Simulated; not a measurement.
**SnH4 (SMILES [SnH4]): B2PLYP/STO-3G**

Aim: the electronic atomisation energy of SnH4 at B2PLYP/STO-3G, from 3 runs. 

The results are computed with an electronic-structure code.

32 further runs of the same task are left out: 3 that didn't finish, 29 set aside as unsound or not needed.

## (1) The molecule

SnH4: 5 atoms, total charge 0, spin state singlet. SMILES: `[SnH4]`. Geometry: relaxed at PBE0-D4/def2-TZVP.

Bond lengths: Sn1–H2 1.704 Å, Sn1–H3 1.704 Å, Sn1–H4 1.704 Å, Sn1–H5 1.704 Å. Angles: H2–Sn1–H3 109.5°, H2–Sn1–H4 109.5°, H2–Sn1–H5 109.5°, H3–Sn1–H4 109.5°, H3–Sn1–H5 109.5°, H4–Sn1–H5 109.5°.

## (2) A single-point energy at B2PLYP/STO-3G

Contents of molecule.yaml:

```yaml
crystal:
  periodic: [false, false, false]
  atoms:
    - symbol: Sn
      position_ang: [0.000030, 0.000010, 0.000040]
    - symbol: H
      position_ang: [0.823920, -0.853480, 1.222940]
    - symbol: H
      position_ang: [-1.563610, 0.403420, 0.543140]
    - symbol: H
      position_ang: [-0.116810, -0.974610, -1.392490]
    - symbol: H
      position_ang: [0.856470, 1.424640, -0.373640]
basis:
  gaussian: {orbitals: STO-3G}
hamiltonian: {xc: {name: B2PLYP}}
correlation: {frozen_orbitals: {H: 0, Sn: 18}}
accuracy: high
```

Run with:

```bash
$ dft run molecule.yaml --threads 1 --pin off --max-ram 3480MiB --events-out events.jsonl --progress --plain --runs-dir runs
```

Log:

```text
Warning: RAYON_NUM_THREADS=1 ignored (pool sized by the plan → 1); use --threads N
Functional definition: B2PLYP
  name "B2PLYP"
  parameter a = 0.53
  parameter c = 0.27
  exchange = (1 - a)*b88_x + a*exact_x
  correlation = (1 - c)*lyp_c + c*(mp2_os + mp2_ss)
543 factors; integrals over basis functions are off by at most 4.9e-9 eV
mean field evaluation 1: about -162375.8939 eV, gradient 5.2e0 eV
mean field evaluation 2: about -162375.8360 eV, gradient 5.1e0 eV
mean field evaluation 4: about -162375.9931 eV, gradient 1.4e-1 eV
mean field evaluation 8: about -162375.9929 eV, gradient 1.7e-5 eV
mean field -162375.99287577 eV, -5967.2076757834 hartree, gradient 5.2e-8 eV, S^2 0.000000; 0 other end points of the search recorded, 0 dependent functions left out
18 core orbitals not correlated: weight in the atoms' cores, before any rotation towards them, 1.000 or more for the frozen orbitals, at most 0.000 for the correlated occupied ones
reference -162375.99289226 eV, -5967.2076763895 hartree; 9, 9 occupied and 4, 4 virtual orbitals, 543 factors
second order -1.50190710 eV of doubles, -0.00000000 eV of singles
Total energy: -162376.39840718 eV, -5967.2225787878 hartree
```

Wall time 1.9 s (1 thread of Arm Neoverse V2, shared host); peak memory 0.1 GiB.

## (3) The H atom at the same level

Contents of in.yaml:

```yaml
crystal:
  periodic: [false, false, false]
  atoms:
    - {symbol: H, position_ang: [0.000000, 0.000000, 0.000000]}
basis:
  gaussian: {orbitals: STO-3G}
magnetization: {spin_polarized: true, initial_magnetization: 1}
hamiltonian: {xc: {name: B2PLYP}}
correlation: {frozen_orbitals: {H: 0}}
accuracy: high
```

Run the same way, it converges to -0.46478 Eh (log not shown).

## (4) The Sn atom

Contents of molecule.yaml:

```yaml
crystal:
  periodic: [false, false, false]
  atoms:
    - {symbol: Sn, position_ang: [0.000000, 0.000000, 0.000000]}
basis:
  gaussian:
    orbitals: STO-3G
magnetization:
  spin_polarized: true
  initial_magnetization: 2
hamiltonian:
  xc: {name: B2PLYP}
correlation:
  frozen_orbitals: {Sn: 18}
accuracy: high
```

Run the same way, it converges to -5964.72282 Eh (log not shown).

## (5) Results

Level: B2PLYP/STO-3G, 18 core orbitals frozen.

| quantity | value |
| --- | --- |
| molecule: total energy | -5967.22258 Eh |
| H atom: total energy | -0.46478 Eh |
| H atom: ⟨S²⟩ | 0.750 |
| Sn atom: total energy | -5964.72282 Eh |
| Sn atom: ⟨S²⟩ | 2.000 |
| electronic atomisation energy | 17.433 eV |

Taking the molecule apart into free atoms costs 17.43 eV (402 kcal/mol), before zero-point energy and without spin-orbit coupling. In a minimal basis such a difference can be off by several eV, whatever the method. Relativity is left out (molecule) although the molecule holds a heavy atom. Relativity is left out (Sn atom) although the molecule holds a heavy atom.
